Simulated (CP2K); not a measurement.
# C2H5BClF (SMILES BC(F)CCl): AM1, part 2 of 2

CP2K 2026.2.

### 3 The distorted shape

The input, calc.inp:

```
&GLOBAL
    PROJECT_NAME calc
    RUN_TYPE ENERGY
    PRINT_LEVEL MEDIUM
&END GLOBAL
&FORCE_EVAL
    METHOD Quickstep
    &DFT
        &QS
            METHOD AM1
            EPS_DEFAULT 1.0E-10
            &SE
                &COULOMB
                    CUTOFF [angstrom] 50
                    RC_RANGE [angstrom] 0
                &END COULOMB
                &EXCHANGE
                    CUTOFF [angstrom] 50
                    RC_RANGE [angstrom] 0
                &END EXCHANGE
            &END SE
        &END QS
        &POISSON
            PERIODIC NONE
            POISSON_SOLVER ANALYTIC
        &END POISSON
        &SCF
            SCF_GUESS ATOMIC
            EPS_SCF 1.0E-07
            MAX_SCF 40
            &OT
                MINIMIZER CG
                PRECONDITIONER FULL_ALL
            &END OT
            &OUTER_SCF
                EPS_SCF 1.0E-07
                MAX_SCF 10
            &END OUTER_SCF
        &END SCF
        &PRINT
            &MOMENTS
                PERIODIC F
                REFERENCE COM
                MAX_MOMENT 1
            &END MOMENTS
            &MO_CUBES
                NLUMO 5
                NHOMO -1
                WRITE_CUBE F
            &END MO_CUBES
            &HIRSHFELD OFF
            &END HIRSHFELD
        &END PRINT
    &END DFT
    &SUBSYS
        &CELL
            ABC 16.4 14.9 14.6
            PERIODIC NONE
        &END CELL
        &COORD
            B      6.681600     6.717800     6.986100
            C      8.169700     6.932700     7.393800
            F      8.511100     6.349200     8.603300
            C      8.646100     8.364400     7.367300
            Cl    10.419500     8.497300     7.473600
            H      5.980500     5.978700     7.604200
            H      6.283400     7.257200     5.996700
            H      8.801746     6.300884     6.483451
            H      8.239300     8.921300     8.211000
            H      8.340600     8.842300     6.437600
        &END COORD
    &END SUBSYS
&END FORCE_EVAL
```

Run with:

```sh
$ OMP_NUM_THREADS=1 cp2k.psmp calc.inp > calc.out
```

Standard output:

```text
CP2K| version string:                                       CP2K version 2026.2
 CP2K| Input file name                                                  calc.inp

 GLOBAL| Basis set file name                                           BASIS_SET
 GLOBAL| Potential file name                                           POTENTIAL
 GLOBAL| Coordinate file name                                      __STD_INPUT__
 GLOBAL| Method name                                                        CP2K
 GLOBAL| Project name                                                       calc
 GLOBAL| Run type                                                         ENERGY
 GLOBAL| FFT library                                                       FFTW3
 GLOBAL| Diagonalization library                                       ScaLAPACK
 GLOBAL| Global print level                                               MEDIUM
 GLOBAL| Total number of message passing processes                             1
 GLOBAL| Number of threads for this process                                    1
 GLOBAL| CPU model name                                                  UNKNOWN

 CELL| Volume [angstrom^3]:                                          3567.656000
 CELL| Vector a [angstrom]:      16.400     0.000     0.000   |a| =    16.400000
 CELL| Vector b [angstrom]:       0.000    14.900     0.000   |b| =    14.900000
 CELL| Vector c [angstrom]:       0.000     0.000    14.600   |c| =    14.600000
 CELL| Angle (b,c), alpha [degree]:                                    90.000000
 CELL| Angle (a,c), beta  [degree]:                                    90.000000
 CELL| Angle (a,b), gamma [degree]:                                    90.000000
 CELL| Numerically orthorhombic:                                             YES
 CELL| Periodicity                                                          NONE

 GENERATE|  Preliminary Number of Bonds generated:                             0
 GENERATE|  Achieved consistency in connectivity generation.

                                   2008 - 2015

 SEMIEMPIRICAL|                             Coulomb Integral cutoff/taper values
 SEMIEMPIRICAL| Cutoff [a.u.]                                             94.486
 SEMIEMPIRICAL| Taper  [a.u.]                                             94.486
 SEMIEMPIRICAL| Range  [a.u.]                                              0.000

 SEMIEMPIRICAL|                            Exchange Integral cutoff/taper values
 SEMIEMPIRICAL| Cutoff [a.u.]                                             94.486
 SEMIEMPIRICAL| Taper  [a.u.]                                             94.486
 SEMIEMPIRICAL| Range  [a.u.]                                              0.000

 ATOMIC KIND INFORMATION

  1. Atomic kind: B                                     Number of atoms:       1

     Orbital Basis Set                                              Boron_STO-6G

       Number of orbital shell sets:                                           2
       Number of orbital shells:                                               2
       Number of primitive Cartesian functions:                               12
       Number of Cartesian basis functions:                                    4
       Number of spherical basis functions:                                    4
       Norm type:                                                              2

     AE Potential information for                                          Boron
       Gaussian exponent of the core charge distribution:               2.974420
       Electronic configuration (s p d ...):                       2   1   0   0

  2. Atomic kind: C                                     Number of atoms:       2

     Orbital Basis Set                                             Carbon_STO-6G

       Number of orbital shell sets:                                           2
       Number of orbital shells:                                               2
       Number of primitive Cartesian functions:                               12
       Number of Cartesian basis functions:                                    4
       Number of spherical basis functions:                                    4
       Norm type:                                                              2

     AE Potential information for                                         Carbon
       Gaussian exponent of the core charge distribution:               3.373250
       Electronic configuration (s p d ...):                       2   2   0   0

  3. Atomic kind: F                                     Number of atoms:       1

     Orbital Basis Set                                           Fluorine_STO-6G

       Number of orbital shell sets:                                           2
       Number of orbital shells:                                               2
       Number of primitive Cartesian functions:                               12
       Number of Cartesian basis functions:                                    4
       Number of spherical basis functions:                                    4
       Norm type:                                                              2

     AE Potential information for                                       Fluorine
       Gaussian exponent of the core charge distribution:               3.858025
       Electronic configuration (s p d ...):                       2   5   0   0

  4. Atomic kind: Cl                                    Number of atoms:       1

     Orbital Basis Set                                           Chlorine_STO-6G

       Number of orbital shell sets:                                           2
       Number of orbital shells:                                               2
       Number of primitive Cartesian functions:                               12
       Number of Cartesian basis functions:                                    4
       Number of spherical basis functions:                                    4
       Norm type:                                                              2

     AE Potential information for                                       Chlorine
       Gaussian exponent of the core charge distribution:               2.040608
       Electronic configuration (s p d ...):                       2   5   0   0

  5. Atomic kind: H                                     Number of atoms:       5

     Orbital Basis Set                                           Hydrogen_STO-6G

       Number of orbital shell sets:                                           1
       Number of orbital shells:                                               1
       Number of primitive Cartesian functions:                                6
       Number of Cartesian basis functions:                                    1
       Number of spherical basis functions:                                    1
       Norm type:                                                              2

     AE Potential information for                                       Hydrogen
       Gaussian exponent of the core charge distribution:              12.500000
       Electronic configuration (s p d ...):                       1   0   0   0

 MOLECULE KIND INFORMATION

 All atoms are their own molecule, skipping detailed information

 TOTAL NUMBERS AND MAXIMUM NUMBERS

  Total number of            - Atomic kinds:                                   5
                             - Atoms:                                         10
                             - Shell sets:                                    15
                             - Shells:                                        15
                             - Primitive Cartesian functions:                 90
                             - Cartesian basis functions:                     25
                             - Spherical basis functions:                     25

  Maximum angular momentum of the orbital basis functions:                     1

 MODULE QUICKSTEP: ATOMIC COORDINATES IN ANGSTROM

   Atom Kind Element         X             Y             Z       Z(eff)     Mass
      1    1 B     5      6.681600      6.717800      6.986100   3.0000  10.8110
      2    2 C     6      8.169700      6.932700      7.393800   4.0000  12.0107
      3    3 F     9      8.511100      6.349200      8.603300   7.0000  18.9984
[... 6 lines of this table left out ...]
     10    5 H     1      8.340600      8.842300      6.437600   1.0000   1.0079

 SCF PARAMETERS         Density guess:                                    ATOMIC
                        --------------------------------------------------------
                        max_scf:                                              40
                        max_scf_history:                                       0
                        max_diis:                                              4
                        --------------------------------------------------------
                        eps_scf:                                        1.00E-07
                        eps_scf_history:                                0.00E+00
                        eps_diis:                                       0.00E+00
                        eps_eigval:                                     1.00E-05
                        --------------------------------------------------------
                        level_shift [a.u.]:                             0.000000
                        --------------------------------------------------------
                        Outer loop SCF in use
                        No variables optimised in outer loop
                        eps_scf                                         1.00E-07
                        max_scf                                               10
                        No outer loop optimization
                        step_size                                       5.00E-01

 PW_GRID| Information for grid number                                          1
 PW_GRID| Cutoff [a.u.]                                                      1.0
 PW_GRID| spherical cutoff:                                                   NO
 PW_GRID|   Bounds   1             -7       7                Points:          15
 PW_GRID|   Bounds   2             -7       7                Points:          15
 PW_GRID|   Bounds   3             -7       7                Points:          15
 PW_GRID| Volume element (a.u.^3)   7.134         Volume (a.u.^3)     24075.7364
 PW_GRID| Grid span                                                    FULLSPACE

 POISSON| Solver                                                        ANALYTIC
 POISSON| Periodicity                                                       NONE

 Extrapolation method: initial_guess

 Number of electrons:                                                         30
 Number of occupied orbitals:                                                 15
 Number of molecular orbitals:                                                15

 Number of orbital functions:                                                 25
 Number of independent orbital functions:                                     25

 SCF WAVEFUNCTION OPTIMIZATION

  ----------------------------------- OT ---------------------------------------
  Minimizer      : CG                  : conjugate gradient
  Preconditioner : FULL_ALL            : diagonalization, state selective
  Precond_solver : DEFAULT
  Line search    : 2PNT                : 2 energies, one gradient
  stepsize       :    0.15000000                  energy_gap     :    0.08000000
  eps_taylor     :   0.10000E-15                  max_taylor     :             4
  ----------------------------------- OT ---------------------------------------

  Step     Update method      Time    Convergence         Total energy    Change
  ------------------------------------------------------------------------------
     1 OT CG       0.15E+00    0.0     0.31392892       -40.6893473498 -4.07E+01
     - OT LS       0.19E+00    0.0                      -44.0130304700
     2 OT CG       0.19E+00    0.0     0.27413989       -43.7144151143 -3.03E+00
[... 75 lines of this table left out ...]
    40 OT CG       0.11E+00    0.0     0.00000588       -46.0351806774 -1.34E-09

  Leaving inner SCF loop after reaching    40 steps.

  Core-core repulsion energy [eV]:                           2147.12920258125678
  Core Hamiltonian energy [eV]:                             -2013.96943029337740
  Two-electron integral energy [eV]:                        -2771.68148921359443
  Electronic energy [eV]:                                   -3399.81017490017439

  Total energy [eV]:                                        -1252.68097231891784

  Atomic reference energy [eV]:                              1250.89854789857577
  Heat of formation [kcal/mol]:                               -41.10368685868055

  outer SCF iter =    1 RMS gradient =   0.59E-05 energy =        -46.0351806774

  ----------------------------------- OT ---------------------------------------
  Minimizer      : CG                  : conjugate gradient
  Preconditioner : FULL_ALL            : diagonalization, state selective
  Precond_solver : DEFAULT
  Line search    : 2PNT                : 2 energies, one gradient
  stepsize       :    0.15000000                  energy_gap     :    0.08000000
  eps_taylor     :   0.10000E-15                  max_taylor     :             4
  ----------------------------------- OT ---------------------------------------

  Step     Update method      Time    Convergence         Total energy    Change
  ------------------------------------------------------------------------------
     1 OT CG       0.15E+00    0.0     0.00000390       -46.0351806783 -8.70E-10
     - OT LS       0.37E+00    0.0                      -46.0351806790
     2 OT CG       0.37E+00    0.0     0.00000082       -46.0351806793 -1.06E-09
     - OT LS       0.43E+00    0.0                      -46.0351806794
     3 OT CG       0.43E+00    0.0     0.00000019       -46.0351806794 -5.39E-11
     - OT LS       0.44E+00    0.0                      -46.0351806794
     4 OT CG       0.44E+00    0.0     0.00000005       -46.0351806794 -3.07E-12

  *** SCF run converged in     4 steps ***

  Core-core repulsion energy [eV]:                           2147.12920258125678
  Core Hamiltonian energy [eV]:                             -2013.97061291810746
  Two-electron integral energy [eV]:                        -2771.67912407237282
  Electronic energy [eV]:                                   -3399.81017495429387

  Total energy [eV]:                                        -1252.68097237303732

  Atomic reference energy [eV]:                              1250.89854789857577
  Heat of formation [kcal/mol]:                               -41.10368810670385

  outer SCF iter =    2 RMS gradient =   0.49E-07 energy =        -46.0351806794
  outer SCF loop converged in   2 iterations or   86 steps

 POPULATION ANALYSIS

  # Atom   Element   Kind        Atomic population                    Net charge
       1      B         1                 2.723673                      0.276327
       2      C         2                 4.116827                     -0.116827
       4      C         2                 4.120174                     -0.120174
[... 6 lines of this table left out ...]
      10      H         5                 0.890050                      0.109950
 # Total charge                          30.000000                     -0.000000

 SE_DIPOLE| Dipole type                                             non-periodic
 SE_DIPOLE| Moment [a.u.]           0.69865032      -0.16246668       0.63612096
 SE_DIPOLE| Moment [Debye]          1.77579181      -0.41294908       1.61685806
 SE_DIPOLE| Derivative [a.u.]       0.00000000       0.00000000       0.00000000

 *** WARNING in qs_scf_post_se.F:140 :: Printing of MO cube files not ***
 *** implemented for Semi-Empirical method.                           ***

 ENERGY| Total FORCE_EVAL ( QS ) energy [hartree]            -46.035180679398522

 MEMORY| Estimated peak process memory [MiB]                                 139

 -------------------------------------------------------------------------------
 ----                             MULTIGRID INFO                            ----
 -------------------------------------------------------------------------------
 total grid count     :          2970              cutoff [a.u.]            1.00

 -------------------------------------------------------------------------------
 -                                                                             -
 -                                T I M I N G                                  -
 -                                                                             -
 -------------------------------------------------------------------------------
 SUBROUTINE                       CALLS  ASD         SELF TIME        TOTAL TIME
                                MAXIMUM       AVERAGE  MAXIMUM  AVERAGE  MAXIMUM
 CP2K                                 1  1.0    0.002    0.002    0.355    0.355
 qs_energies                          1  2.0    0.000    0.000    0.349    0.349
 scf_env_do_scf                       1  3.0    0.000    0.000    0.346    0.346
 scf_env_do_scf_inner_loop           86  4.0    0.004    0.004    0.339    0.339
 qs_scf_new_mos                      86  5.0    0.000    0.000    0.299    0.299
 qs_scf_loop_do_ot                   86  6.0    0.000    0.000    0.299    0.299
 ot_scf_mini                         86  7.0    0.000    0.000    0.278    0.278
 dbcsr_multiply_generic            1199 10.0    0.016    0.016    0.252    0.252
 ot_mini                             86  8.0    0.000    0.000    0.141    0.141
 qs_ot_get_derivative                44  9.0    0.000    0.000    0.116    0.116
 make_m2s                          2398 11.0    0.008    0.008    0.108    0.108
 qs_ot_get_p                         88  8.0    0.000    0.000    0.101    0.101
 qs_ot_get_derivative_diag           39 10.0    0.000    0.000    0.083    0.083
 multiply_cannon                   1199 11.0    0.040    0.040    0.067    0.067
 make_images                       2398 12.0    0.020    0.020    0.058    0.058
 -------------------------------------------------------------------------------

 -------------------------------------------------------------------------------
```

It took 0.54 s on 1 thread of Arm Neoverse V2, shared host.

### 4 Outcome

The summary covers parts 1 to 2.

Level: AM1.

```
                                                         quantity           value
                                        first shape: total energy    -46.04369 Eh
                                       first shape: dipole moment          2.46 D
                                   first shape: heat of formation  -46.4 kcal/mol
                                    distorted shape: total energy    -46.03518 Eh
                                   distorted shape: dipole moment          2.44 D
                               distorted shape: heat of formation  -41.1 kcal/mol
energy change with the C2–H8 bond stretched from 1.109 to 1.276 Å        0.232 eV
```

With the C2–H8 bond stretched from 1.109 to 1.276 Å the energy rises by 0.23 eV (5.3 kcal/mol). The first shape isn't relaxed at this level, so the change isn't measured from a minimum.
